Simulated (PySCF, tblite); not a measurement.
# C5H11BrOSi: geometry, infrared bands and NMR shifts

What infrared bands and NMR shifts should C5H11BrOSi (`C=CCO[SiH2][C@@H](C)Br`) show?

Programs: tblite 0.8.0 and PySCF 2.14.0, with density-fitted response routines of our own. Each step states its level of theory. These are calculated values for one molecule in the gas phase, unless marked as measured. Atoms are numbered from 0 throughout.

### 1 Starting geometry

19 atoms, charge 0, multiplicity 1; geometry from: force field or distance geometry start.

Bonds of the start (Å): C0–C1 1.35, C1–C2 1.46, C2–O3 1.42, O3–Si4 1.74, Si4–C5 1.85, C5–C6 1.53, C5–Br7 1.92, C0–H8 1.09, C0–H9 1.11, C1–H10 1.07, C2–H11 1.10, C2–H12 1.11, Si4–H13 1.48, Si4–H14 1.49, C5–H15 1.13, C6–H16 1.11, C6–H17 1.10, C6–H18 1.11.

### 2 Relaxing the molecule with GFN2-xTB

The job: settings as JSON, then the geometry in Å.

```
{"job": {"kind": "relax", "xc": "GFN2-xTB", "basis": "xTB"}, "charge": 0, "multiplicity": 1}
C      3.204800     1.159200     0.575100
C      2.433000     1.003100    -0.518600
C      1.475800    -0.087700    -0.688500
O      0.192100     0.491200    -0.882500
Si    -0.861500    -0.881000    -1.070500
C     -2.235700    -0.918700     0.172200
C     -2.326500     0.376800     0.975500
Br    -3.879900    -1.135000    -0.798700
H      3.889400     2.009700     0.591000
H      3.128800     0.464600     1.433100
H      2.556100     1.722000    -1.303100
H      1.696600    -0.613700    -1.633000
H      1.461500    -0.835200     0.126500
H     -0.081000    -2.118300    -0.873300
H     -1.376800    -0.846200    -2.468000
H     -2.114100    -1.785300     0.887200
H     -2.945900     0.178300     1.881000
H     -1.323400     0.729400     1.242100
H     -2.903000     1.095900     0.360200
```

Launch:

```
$ OMP_NUM_THREADS=1 python probes_run.py task.json out
```

The driver reads the jobs from task.json and runs them one after another.

**Question.** This job is followed by: GFN2-xTB harmonic vibrations, gas phase; GIAO PBE0/pcSseg-1 NMR shielding, non-relativistic, gas phase. Predict these results of the whole session: strongest single infrared mode (GFN2-xTB); zero-point energy (GFN2-xTB); ¹³C shifts against TMS (PBE0/pcSseg-1); ¹H shifts against TMS (PBE0/pcSseg-1, means over atoms taken as alike); ¹⁷O shifts against H2O (PBE0/pcSseg-1); ²⁹Si shifts against TMS (PBE0/pcSseg-1); ⁷⁹Br shifts against HBr (PBE0/pcSseg-1); surface potential, least and greatest.

The runs gave:

| quantity | value |
| --- | --- |
| strongest single infrared mode (GFN2-xTB) | 2241 cm⁻¹, 324 km/mol |
| zero-point energy (GFN2-xTB) | 91.3 kcal/mol |
| ¹³C shifts against TMS (PBE0/pcSseg-1) | 145.1, 123.3, 71.7, 41.3, 23.9 ppm |
| ¹H shifts against TMS (PBE0/pcSseg-1, means over atoms taken as alike) | 6.41, 5.59, 5.47, 4.77, 4.74, 4.67, 4.36, 3.47, 1.75 ppm |
| ¹⁷O shifts against H2O (PBE0/pcSseg-1) | 39.2 ppm |
| ²⁹Si shifts against TMS (PBE0/pcSseg-1) | -31.5 ppm |
| ⁷⁹Br shifts against HBr (PBE0/pcSseg-1) | 271 ppm |
| surface potential, least and greatest | -0.78 V and 1.11 V |

**Reading.** Relaxing lowered the energy by 1.101 eV in 209 steps; the close pair that moved most is O3–Si4, from 1.740 to 1.614 Å. No mode is imaginary among the 51: a minimum at this level. The strongest single mode, at 2241 cm⁻¹, moves mainly H14 and H13. GFN2-xTB is a fitted tight-binding method: band positions and strengths are rough. Its intensities can rank the bands wrongly. C5 stands next to heavy halogen, whose spin-orbit shielding this run leaves out, so the computed shift lies too far downfield, most of all for carbon beside Br or I. The most deshielded carbon is C1 (alkene CH), at 145.1 ppm: the olefinic region. The most deshielded hydrogen is H10 (hydrogen on an alkene CH), at 6.41 ppm: a vinylic proton, deshielded by the sp2 carbon and the C=C anisotropy. At PBE0/pcSseg-1: The largest span, 1248 ppm, is at Br7, where the paramagnetic term is -771 ppm. Spin-orbit coupling is left out, which matters for shieldings and couplings at and beside the heavy atoms.

Wall times with 19 atoms in the input: PBE0/pcSseg-1 NMR shielding in PySCF, 1.7 min, on one thread of Arm Neoverse N1. The hosts were shared with other jobs, which can slow a run.
